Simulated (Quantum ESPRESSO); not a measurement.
MoSe:

```
Mo Se
1.0
     3.50023    0.00000    0.00000
     0.00000    3.50023    0.00000
     0.00000    0.00000    3.50023
Mo Se
1 1
Cartesian
  0.0000 0.0000 0.0000
  1.7501 1.7501 1.7501
```

The cell was built by a generator and needn't be a form met in nature.

Base run:

```yaml
Program: Quantum ESPRESSO 7.5
Functional: LDA
Potentials_or_basis: SSSP 1.3 efficiency PBE
Cutoff: 816 eV
Density_cutoff: 5987 eV
k_mesh: 8 × 8 × 8
Occupations: fermi-dirac, width 0.05 eV
Spin: no spin polarisation
Hubbard_terms: Mo d U = 8 eV
```

Its results: band gap on the k mesh none (metal or under the smearing width); pressure -29.7 GPa.

Problem. The run is repeated on the same cell with these changes: hubbard terms from Mo d U = 8 eV to Mo d U = 3 eV. What comes out?

Solution. Band gap on the k mesh none (metal or under the smearing width); pressure -23.9 GPa.

Caveats: the potentials were made for another functional, which shifts forces and pressure; U without spin polarisation on a metal has little footing; the pressure on the cell as given is tens of GPa (some runs).

Not every run made on this cell is shown here.

Time and hardware: of two timed runs behind this (LDA+U single point; inputs of 2 atoms), the shorter took 33 s of wall time and the longer 60 s, on one thread of Arm Neoverse V2. Launch command: `OMP_NUM_THREADS=1 pw.x -in pw.in > pw.out`. The hosts were shared with other jobs, which can slow a run.
